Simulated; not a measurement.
# BaV2: which structure is lowest, part 2 of 3

Aim: relax 2 candidate structures of BaV2 by the same steps and rank them by energy.

DFT PBE, scalar-relativistic, plane waves, PAW.

## (4) Full relaxation (candidate A)

input.yaml reads:

```yaml
crystal:
  lattice:
    - [4.0945488959, 0.0, 0.0]
    - [-2.0472744479, 3.5459833609, 0.0]
    - [0.0, 0.0, 5.3184336627]
  atoms:
    - { symbol: Ba, position: [0.0, 0.0, 0.0] }
    - { symbol: V, position: [0.3333333333, 0.6666666667, 0.5], spin: 0.61 }
    - { symbol: V, position: [0.6666666667, 0.3333333333, 0.5], spin: 0.61 }
basis:
  ecutwfc: 420
kpoints:
  mp_grid: { grid: [12, 12, 10] }
hamiltonian:
  xc: pbe
scf:
  occupations: { method: gaussian, width: 0.1 }
output:
  forces: true
  stress: true
  eigenvalues: true
  populations: true
magnetization:
  spin_polarized: true
relax:
  adjacent_minimum: "off"
  f_tol: 0.01
  max_steps: 80
  cell: { stress_tol: 0.05 }
```

Run with:

```bash
dft run input.yaml --threads 1 --pin off --max-ram 2560MiB --backend cpu --events-out ev --progress --plain --runs-dir out
```

The program printed:

```text
Warning: RAYON_NUM_THREADS=1 ignored (pool sized by the plan → 1); use --threads N
Engine: dft, aarch64-unknown-linux-gnu
Pseudopotentials: kind: paw
Pseudopotential: Ba, paw, valence charge 10, recommended cutoff 420 eV (normal), Ba.paw
Pseudopotential: V, paw, valence charge 13, recommended cutoff 420 eV (normal), V.paw
Functional definition: PBE
  parameter kappa = 0.804
  parameter beta = 0.06672455060314922
  exchange = pbe_x(kappa = kappa, mu = beta*pi^2/3)
  correlation = pbe_c(beta = beta)
Crystal: 3 atoms, lattice volume = 77.219 Å³
Basis set: ecut = 420 eV, 1505 PW (Γ), exchange–correlation on 60×60×72 points (8 copies of the dense FFT grid, shifted against one another)
Bands: 23, of which v1, the nominal top of the filled ones, is band 18 counted from 1 (17 counted from 0)
Symmetry: 24 space group operations
Space group: P6/mmm (ITA 191), of the structure as read, at distance tolerance 4.3e-5 Å
Magnetic group: BNS 191.233 (UNI 1463), of the structure as read, at distance tolerance 4.3e-5 Å
k-points: 114 of 1440
Non-local potential: Ba, projectors of the file, l = 0: 3, l = 1: 2, l = 2: 2, l = 3: 2
Non-local potential: V, projectors of the file, l = 0: 3, l = 1: 2, l = 2: 3, l = 3: 1
PAW form: soft (Blöchl's): semilocal exchange-correlation on the pseudo side does not see the compensation charge
PAW one-centre angular grid: Ba, 194 points (default); XC on 64 Gauss nodes
PAW one-centre angular grid: V, 590 points (default); XC on 64 Gauss nodes
Initial density: superposition of atomic densities (chi_scale 0.1, normalization cell, long waves kept (reshape's long-wave potential 0.00 eV rms))
Starting moments: Σ|m| = 1.22 μB on 2 of 3 sites
Initial wavefunctions: pseudopotential atomic-orbital guess
Functional: x = pbe(κ = 0.804, μ = 0.2195149727645171), c = pbe(β = 0.06672455060314922)
SCF iter   1: F=—  HF=-11770.710991 eV  |F-HF|=—  |Δ(HF+E_count)|=         —  Δρ=3.28e-2 (↑3.28e-2 ↓2.79e-2)  dr2=2.99e0  dr2_m=1.39e-2  M=1.227 μB ∫|m|=1.278 μB  β_m=0.30  ethr=3.10e-3  ⟨swp⟩=5.1  Hψ=22727  notcnv=0
Mixer restart at iter 1: flushing history
preconditioner: auto → Kerker (q_TF=auto, 2.402 Å⁻¹)  [metal: Δε(μ)=0.001 eV  Ē_g=6.359 eV  σ=0.100 eV  W_gap=0.00  n_scr=22 (ndim 8)  ℏωp=17.9 eV  f_vac=0.000  D(μ)=7.03/eV (n_scr^D=96)]
spin=Collinear: Kerker preconditioning applied to the charge; magnetization (m = ρ↑ − ρ↓) channel mixes plain (no charge-response kernel on spin).
SCF iter   2: F=—  HF=-11769.288570 eV  |F-HF|=—  |Δ(HF+E_count)|=    1.42e0  Δρ=1.11e-2 (↑1.05e-2 ↓1.11e-2)  dr2=2.46e-1  dr2_m=5.66e-3  M=1.241 μB ∫|m|=1.294 μB  β_m=0.34  ethr=3.10e-3  ⟨swp⟩=2.4  Hψ=9694  notcnv=0  defer=32
SCF iter   3: F=—  HF=-11769.644074 eV  |F-HF|=—  |Δ(HF+E_count)|=         —  Δρ=9.51e-3 (↑9.51e-3 ↓8.21e-3)  dr2=2.72e-1  dr2_m=1.84e-2  M=1.486 μB ∫|m|=1.516 μB  β_m=0.34  ethr=6.84e-4  ⟨swp⟩=2.2  Hψ=7658  notcnv=0  defer=32
Mixer restart at iter 3: flushing history
SCF iter   4: F=—  HF=-11770.122819 eV  |F-HF|=—  |Δ(HF+E_count)|=   4.79e-1  Δρ=7.30e-3 (↑6.94e-3 ↓7.30e-3)  dr2=2.78e-1  dr2_m=6.97e-3  M=1.444 μB ∫|m|=1.470 μB  β_m=0.67  ethr=6.84e-4  ⟨swp⟩=2.1  Hψ=6364  notcnv=0  defer=34
SCF iter   5: F=—  HF=-11770.634588 eV  |F-HF|=—  |Δ(HF+E_count)|=   5.12e-1  Δρ=5.19e-3 (↑3.34e-3 ↓5.19e-3)  dr2=1.34e-1  dr2_m=3.73e-3  M=1.402 μB ∫|m|=1.422 μB  β_m=0.84  ethr=6.84e-4  ⟨swp⟩=2.5  Hψ=8291  notcnv=0  defer=29
SCF iter   6: F=—  HF=-11770.646645 eV  |F-HF|=—  |Δ(HF+E_count)|=   1.21e-2  Δρ=4.35e-3 (↑4.35e-3 ↓3.37e-3)  dr2=8.02e-2  dr2_m=1.27e-3  M=1.520 μB ∫|m|=1.539 μB  β_m=0.70  ethr=3.72e-4  ⟨swp⟩=2.7  Hψ=11227  notcnv=0  defer=46
SCF iter   7: F=—  HF=-11770.649917 eV  |F-HF|=—  |Δ(HF+E_count)|=   3.27e-3  Δρ=2.37e-3 (↑1.05e-3 ↓2.37e-3)  dr2=4.05e-3  dr2_m=1.65e-3  M=1.615 μB ∫|m|=1.634 μB  β_m=0.85  ethr=2.23e-4  ⟨swp⟩=2.2  Hψ=8229  notcnv=0  defer=47
SCF iter   8: F=—  HF=-11770.653896 eV  |F-HF|=—  |Δ(HF+E_count)|=   3.98e-3  Δρ=2.05e-3 (↑8.12e-4 ↓2.05e-3)  dr2=3.66e-3  dr2_m=1.19e-3  M=1.678 μB ∫|m|=1.698 μB  β_m=0.92  ethr=1.12e-5  ⟨swp⟩=1.9  Hψ=7335  notcnv=0  defer=48
SCF iter   9: F=—  HF=-11770.654901 eV  |F-HF|=—  |Δ(HF+E_count)|=   1.01e-3  Δρ=1.25e-3 (↑3.00e-4 ↓1.25e-3)  dr2=3.12e-3  dr2_m=2.15e-4  M=1.750 μB ∫|m|=1.772 μB  β_m=0.88  ethr=1.02e-5  ⟨swp⟩=2.6  Hψ=8745  notcnv=0  defer=47
SCF iter  10: F=—  HF=-11770.654952 eV  |F-HF|=—  |Δ(HF+E_count)|=   5.18e-5  Δρ=6.92e-4 (↑1.61e-4 ↓6.92e-4)  dr2=9.86e-4  dr2_m=6.69e-5  M=1.749 μB ∫|m|=1.770 μB  β_m=0.94  ethr=8.67e-6  ⟨swp⟩=1.5  Hψ=5719  notcnv=0  defer=47
SCF iter  11: F=—  HF=-11770.654922 eV  |F-HF|=—  |Δ(HF+E_count)|=   3.05e-5  Δρ=1.62e-4 (↑4.79e-5 ↓1.62e-4)  dr2=5.90e-5  dr2_m=2.95e-6  M=1.750 μB ∫|m|=1.772 μB  β_m=0.97  ethr=2.74e-6  ⟨swp⟩=2.0  Hψ=6318  notcnv=0  defer=47
SCF iter  12: F=—  HF=-11770.654919 eV  |F-HF|=—  |Δ(HF+E_count)|=   2.73e-6  Δρ=1.37e-5 (↑1.37e-5 ↓6.33e-6)  dr2=2.89e-7  dr2_m=3.01e-8  M=1.751 μB ∫|m|=1.773 μB  β_m=0.99  ethr=1.64e-7  ⟨swp⟩=2.0  Hψ=8681  notcnv=0  defer=47
SCF iter  13: F=—  HF=-11770.654919 eV  |F-HF|=—  |Δ(HF+E_count)|=   4.79e-9  Δρ=5.57e-6 (↑1.55e-6 ↓5.57e-6)  dr2=4.26e-8  dr2_m=4.22e-9  M=1.752 μB ∫|m|=1.774 μB  β_m=0.98  ethr=8.03e-10  ⟨swp⟩=2.1  Hψ=9087  notcnv=0  defer=47
SCF iter  14: F=-11770.654919 eV  HF=-11770.654919 eV  |F-HF|=9.82e-11  |Δ(HF+E_count)|=   5.22e-9  Δρ=7.83e-7 (↑6.61e-7 ↓7.83e-7)  dr2=1.31e-9  dr2_m=1.40e-10  M=1.752 μB ∫|m|=1.774 μB  ethr=1.18e-10  ⟨swp⟩=4.2  Hψ=19228  notcnv=0
the search or the solves at the SCF's close seem to have found levels that the self-consistency loop had missed (the run counts 8). By its estimate they hold under 1e-12 electrons; where the run keeps them, the occupations were computed again with them
SCF 1 converged in 14 iterations: F = -11770.654919 eV  dr2 = 1.31e-9
relax step   1: F+E_penalty+E_count = -11770.65491928 eV  Δ(F+E_penalty+E_count) = +0.000e0 eV  max|allowed force component| = 1.850e-16 eV/Å  Δτ_max = 0.0000 Å  P = +0.094 GPa  Ω = 77.219 Å³  (14 SCF iters, dr2 threshold 1.00e-7 eV, accepted)
[... 16 lines left out ...]
relax step   2: F+E_penalty+E_count = -11770.65497564 eV  Δ(F+E_penalty+E_count) = -5.637e-5 eV  max|allowed force component| = 5.921e-16 eV/Å  Δτ_max = 0.0000 Å  P = +0.040 GPa  Ω = 77.358 Å³  energy of the carried Pulay correction = -1.872e-5 eV  (8 SCF iters, dr2 threshold 4.41e-8 eV, accepted)
[... 13 lines left out ...]
relax step   3: F+E_penalty+E_count = -11770.65498001 eV  Δ(F+E_penalty+E_count) = -4.369e-6 eV  max|allowed force component| = 7.864e-17 eV/Å  Δτ_max = 0.0000 Å  P = -0.002 GPa  Ω = 77.469 Å³  energy of the carried Pulay correction = -3.365e-5 eV  (9 SCF iters, dr2 threshold 9.27e-9 eV, accepted)
[... 13 lines left out ...]
relax step   4: F+E_penalty+E_count = -11770.65501200 eV  Δ(F+E_penalty+E_count) = -3.199e-5 eV  max|allowed force component| = 3.084e-16 eV/Å  Δτ_max = 0.0000 Å  P = -0.003 GPa  Ω = 77.469 Å³  stress off target by 4.58e-3 GPa  SCF on the basis re-selected at this cell (its energy is not comparable with the rows above)  (9 SCF iters)
basis re-selected at this cell: Δ(F+E_penalty+E_count) = -3.199e-5 eV, ΔP = -0.000 GPa vs the last step (what re-selecting the basis moved, of the pressure what is left beyond the Pulay correction that the steps carried, after the strain that the cell walked since its last selection, with what the two solves' SCF thresholds leave and, on support functions, any second-order correction that the steps lacked; it is no measure of the basis error at this ecutwfc). This SCF's stress stands 4.58e-3 GPa from its target on what of the cell is left free (relax.cell.stress_tol is 5.00e-2 GPa) and its largest allowed force component is 3.08e-16 eV/Å (relax.f_tol is 1.00e-2 eV/Å): within both
an SCF from antiferromagnetic starting moments (0.00, -0.69, 0.69 Bohr magnetons, atom by atom) was not made, so that it is not known whether that order lies lower: the deck asks for what bars it, or types moments that do (magnetization.spin_polarized, in the input reference, names some of the keys), or the run goes by scf.lower_state_search: light, the default, which as a rule tries one only behind a close that has lost an order of both signs, or on which an open d or half-filled 4f shell of a PAW file has lost a moment that was set nearer to Hund's than to what is left; or, under a Hubbard U, one that names an f shell that the input leaves bare beside given moments, or a larger moment for a shell of low spin that is given one. standard, with a start from the atoms, tries one behind each close (in a relaxation, ahead of its steps or at their end). To set out from that order, type those moments (crystal.atoms[].spin; where shells were raised to Hund's moment, beside crystal.symmetry.detect: false) under scf.lower_state_search: light. The bands of the close that named these starting moments, or of the one ahead of a search that led to it (under cold or Methfessel-Paxton smearing those of the Gaussian ahead of it) read a cost of +12.55 meV for the turn to them, carried on from a small turn (+12.55 by the pairs of d shells alone)
SCF converged after 9 iterations
Magnetization: 1.7687 μB (18.8843 up, 17.1157 down)
Absolute magnetization: 1.7907 μB (∫|ρ↑−ρ↓|, with the PAW one-centre terms)
Spin contamination: 0.0162 ħ² per cell (⟨S²⟩ above its minimum at these occupations)
Per-site moments (μB) at R_I (Å): [(0.0570868432897686, 1.470028772798088), (0.5943766364080526, 0.9754675961978188), (0.5943766364080525, 0.9754675961978188)]
Free energy (F): -11770.655012 eV
Harris-Foulkes:  -11770.655012 eV  (|F-HF|=1.82e-12)
Internal energy: -11770.627802 eV  (E = F + TS)
E sigma→0 (E₀):  -11770.641407 eV
Entropy (-TS):   -0.027210 eV (-9.070 meV/atom)
Fermi energy:    10.286388 eV
--- Per-component energies (eV) ---
  E_band       = -472.052290
  E_kinetic    = 840.957850
  E_local      = -3465.785201  (includes V_loc(G=0)·N_el)
  E_nonlocal   = -23.184001
  E_hartree    = 1539.085680
  E_xc         = -425.417598
  E_vxc        = -461.732177  (∫ρ·V_xc dr)
  E_paw        = -7457.012345  (= ΣΔE_a)
  E_vpaw       = -440.480500  (= ΣTr[D̂ρ^β])
  E_aug_tail   = 0.000509  (compensation charges beyond the density's cutoff)
  E_ewald      = -2779.272697
  E_smearing   = -0.027210  (= −TS)
  E_closure    = 0.000000  (closes the sum)
  Σ components = -11770.655012   (vs F -11770.655012, Δ=0.00e0)
--- Forces (eV/Å), atoms counted from 1 ---
  atom   1  Ba     0.00000000     0.00000000     0.00000000
  atom   2  V      0.00000000     0.00000000     0.00000000
  atom   3  V      0.00000000    -0.00000000    -0.00000000
  max |Σ_I F_I| component: 7.40e-17 eV/Å
--- Stress (GPa, compression-positive) ---
       -0.004579       0.000000       0.000000
        0.000000      -0.004579       0.000000
        0.000000       0.000000       0.001306
  P = ⅓ Tr σ = -0.0026 GPa (-0.026 kbar)
--- Band table (eV; the first three rows and the last of 228) ---
  k-point 0 ↑: bands = ["-53.5651", "-53.2232", "-27.7133", "-27.7133", "-27.4893", "-27.2409", "-26.8346", "-26.8346", "-16.9688", "-2.2828", "-1.8948", "-1.8948", "5.8162", "8.4066", "9.8956", "9.8956", "10.3401", "10.3401", "10.5220", "10.5220", "11.6192", "11.8513", "11.8513"]
  k-point 1 ↑: bands = ["-53.5651", "-53.2232", "-27.7133", "-27.7133", "-27.4893", "-27.2409", "-26.8346", "-26.8346", "-16.9683", "-2.2963", "-1.8946", "-1.8946", "5.9041", "8.4264", "9.8690", "9.8690", "10.3117", "10.3117", "10.5318", "10.5318", "11.6417", "11.6545", "11.8918"]
  k-point 2 ↑: bands = ["-53.5651", "-53.2232", "-27.7133", "-27.7133", "-27.4894", "-27.2409", "-26.8346", "-26.8346", "-16.9672", "-2.3311", "-1.8941", "-1.8941", "6.1533", "8.4772", "9.8050", "9.8050", "10.2432", "10.2432", "10.5531", "10.5531", "11.0181", "11.7027", "11.9930"]
  k-point 113 ↓: bands = ["-52.7686", "-52.7686", "-27.2631", "-26.7079", "-26.7079", "-26.6248", "-26.6248", "-26.1426", "-16.8408", "-2.4567", "-2.4567", "-2.1394", "8.7255", "9.1770", "9.3339", "9.3339", "10.6538", "10.6538", "10.8920", "10.8920", "12.7036", "12.7448", "12.7448"]
--- Relaxed structure (3 steps of the walk, 3 accepted, 1 SCFs on fresh bases) ---
  F+E_penalty+E_count = -11770.65501200 eV   max|allowed force component| = 3.084e-16 eV/Å   (the final SCF, on the basis selected at the relaxed cell)
  cell:  # Å, volume = 77.4692 Å³
    - [4.095901667276857, -2.8877224814243658e-11, 1.0262301725547314e-33]
    - [-2.0479508336134207, 3.5471548952792347, -7.002185388102928e-34]
    - [1.3029092747344396e-33, -2.8062661301972546e-34, 5.332115699289253]
  atoms:
    - { symbol: Ba, position: [2.6573519574295973e-34, 1.3427380566768867e-34, -3.7435344528147807e-35] }
    - { symbol: V, position: [0.33333333333333326, 0.6666666666666667, 0.5] }
    - { symbol: V, position: [0.6666666666666665, 0.33333333333333337, 0.5] }
--- Löwdin populations: 3 sites ---
  site symbol       q [e]    m [muB]
     0     Ba      8.7676     0.0507
     1      V     13.1983     0.8185
     2      V     13.1983     0.8185
  spilling = 0.023213 (of n_electrons = 36.000000)
```

Wall time 99 s (1 thread of Arm Neoverse V2, shared host); peak memory 0.6 GiB.

Step by step:

```
step  energy from step 1 (eV/cell)  largest force component (eV/Å)  pressure (GPa)  volume (Å³)
   1                        0.0000                          0.0000            0.09        77.22
   2                       -0.0001                          0.0000            0.04        77.36
   3                       -0.0001                          0.0000            0.00        77.47
   4                       -0.0001                          0.0000            0.00        77.47
```

Step 1 is the start. Step 4 repeats the geometry before it on a plane-wave basis chosen anew for that cell, so its energy need not be comparable with the rows above.

|  | before | after | change |
| --- | --- | --- | --- |
| a (Å) | 4.095 | 4.096 | 0.0 % |
| b (Å) | 4.095 | 4.096 | 0.0 % |
| c (Å) | 5.318 | 5.332 | +0.3 % |
| volume (Å³/atom) | 25.74 | 25.82 | +0.3 % |
| shortest distance (Å) | 2.364 | 2.365 | 0.0 % |
| space group (0.01 Å) | P6/mmm | P6/mmm | same |

The run keeps the 24 symmetry operations of the start, so it could not have lowered the symmetry.

Site by site:

```
atom  moment in the atom's sphere (μB)  Löwdin electrons
 Ba1                              0.06              8.77
  V2                              0.59             13.20
  V3                              0.59             13.20
```

The Löwdin counts miss 0.84 of the 36 electrons, which the atomic orbitals do not span, so they are no charges.

## (5) Candidate B: cubic Laves (C15) type (Fd-3m, No. 227)

It takes space group Fd-3m (No. 227, cubic). The conventional cell has a = 8.001 Å, b = 8.001 Å, c = 8.001 Å, α = 90.00°, β = 90.00°, γ = 90.00°. Ba (site symmetry -43m) has 12 V at 3.32 Å and 4 Ba at 3.46 Å as nearest neighbours. Around V (site symmetry -3m) lie 6 V at 2.83 Å.

```cif
data_structure
_symmetry_space_group_name_H-M 'Fd-3m:1'
_symmetry_Int_Tables_number 227
_cell_length_a 8.0006
_cell_length_b 8.0006
_cell_length_c 8.0006
_cell_angle_alpha 90.000
_cell_angle_beta 90.000
_cell_angle_gamma 90.000
_cell_volume 512.11
loop_
_atom_site_label
_atom_site_type_symbol
_atom_site_symmetry_multiplicity
_atom_site_Wyckoff_symbol
_atom_site_fract_x
_atom_site_fract_y
_atom_site_fract_z
_atom_site_occupancy
Ba1 Ba 8 b 0.00000 0.00000 0.50000 1
V1 V 16 c 0.12500 0.12500 0.12500 1
```

## (6) A first look at the start (candidate B)

input.yaml reads:

```yaml
crystal:
  lattice:
    - [0.0, 4.0002806021, 4.0002806021]
    - [4.0002806021, 0.0, 4.0002806021]
    - [4.0002806021, 4.0002806021, 0.0]
  atoms:
    - { symbol: Ba, position: [0.0, 0.0, 0.0] }
    - { symbol: Ba, position: [0.25, 0.25, 0.25] }
    - { symbol: V, position: [0.625, 0.625, 0.625], spin: 2.0 }
    - { symbol: V, position: [0.125, 0.625, 0.625], spin: 2.0 }
    - { symbol: V, position: [0.625, 0.625, 0.125], spin: 2.0 }
    - { symbol: V, position: [0.625, 0.125, 0.625], spin: 2.0 }
basis:
  ecutwfc: 420
kpoints:
  mp_grid: { grid: [4, 4, 4] }
hamiltonian:
  xc: pbe
scf:
  occupations: { method: gaussian, width: 0.1 }
  lower_state_search: "off"
output:
  forces: true
  stress: true
  eigenvalues: true
  populations: true
magnetization:
  spin_polarized: true
```

Run with:

```bash
dft run input.yaml --threads 1 --pin off --max-ram 2560MiB --backend cpu --events-out ev --progress --plain --runs-dir out
```

The program printed, shortened:

```text
Warning: RAYON_NUM_THREADS=1 ignored (pool sized by the plan → 1); use --threads N
[...]
Pseudopotentials: kind: paw
Pseudopotential: Ba, paw, valence charge 10, recommended cutoff 420 eV (normal), Ba.paw
Pseudopotential: V, paw, valence charge 13, recommended cutoff 420 eV (normal), V.paw
Functional definition: PBE
[...]
Crystal: 6 atoms, lattice volume = 128.027 Å³
Basis set: ecut = 420 eV, 2445 PW (Γ), exchange–correlation on 80×80×80 points (8 copies of the dense FFT grid, shifted against one another)
[...]
WARN: the starting moments were not kept: the SCF closed with an absolute magnetisation of 1.5e-5 μB, where they sum to 8 μB in size (4 sites). That is at most 0.1 of that sum. Measured as dr2_m measures the in/out step, that magnetisation stands 6.3e-12 eV from none, at or under the [...]
  atom   6  V      0.00000000    -0.00000000    -0.00000000
[...]
--- Stress (GPa, compression-positive) ---
       -1.483792       0.000000       0.000000
        0.000000      -1.483792      -0.000000
       -0.000000       0.000000      -1.483792
  P = ⅓ Tr σ = -1.4838 GPa (-14.838 kbar)
--- Band table (eV; the first three rows and the last of 16) ---
[...]
--- Löwdin populations: 6 sites ---
  site symbol       q [e]    m [muB]
     0     Ba      8.5029     0.0000
     1     Ba      8.5029     0.0000
     2      V     13.1899     0.0000
     3      V     13.1899     0.0000
     4      V     13.1899     0.0000
     5      V     13.1899     0.0000
  spilling = 0.031037 (of n_electrons = 72.000000)
```

Wall time 18 s (1 thread of Arm Neoverse V2, shared host); peak memory 0.45 GiB.

By site:

| atom | Löwdin electrons |
| --- | --- |
| Ba1 | 8.50 |
| Ba2 | 8.50 |
| V3 | 13.19 |
| V4 | 13.19 |
| V5 | 13.19 |
| V6 | 13.19 |

The Löwdin counts miss 2.23 of the 72 electrons, which the atomic orbitals do not span, so they are no charges.

From the probe: pressure -1.5 GPa, largest force 0.00 eV/Å, gap on this mesh none (metal). By this gap the next run takes a mesh of 8×8×8.

[end of part 2 of 3]
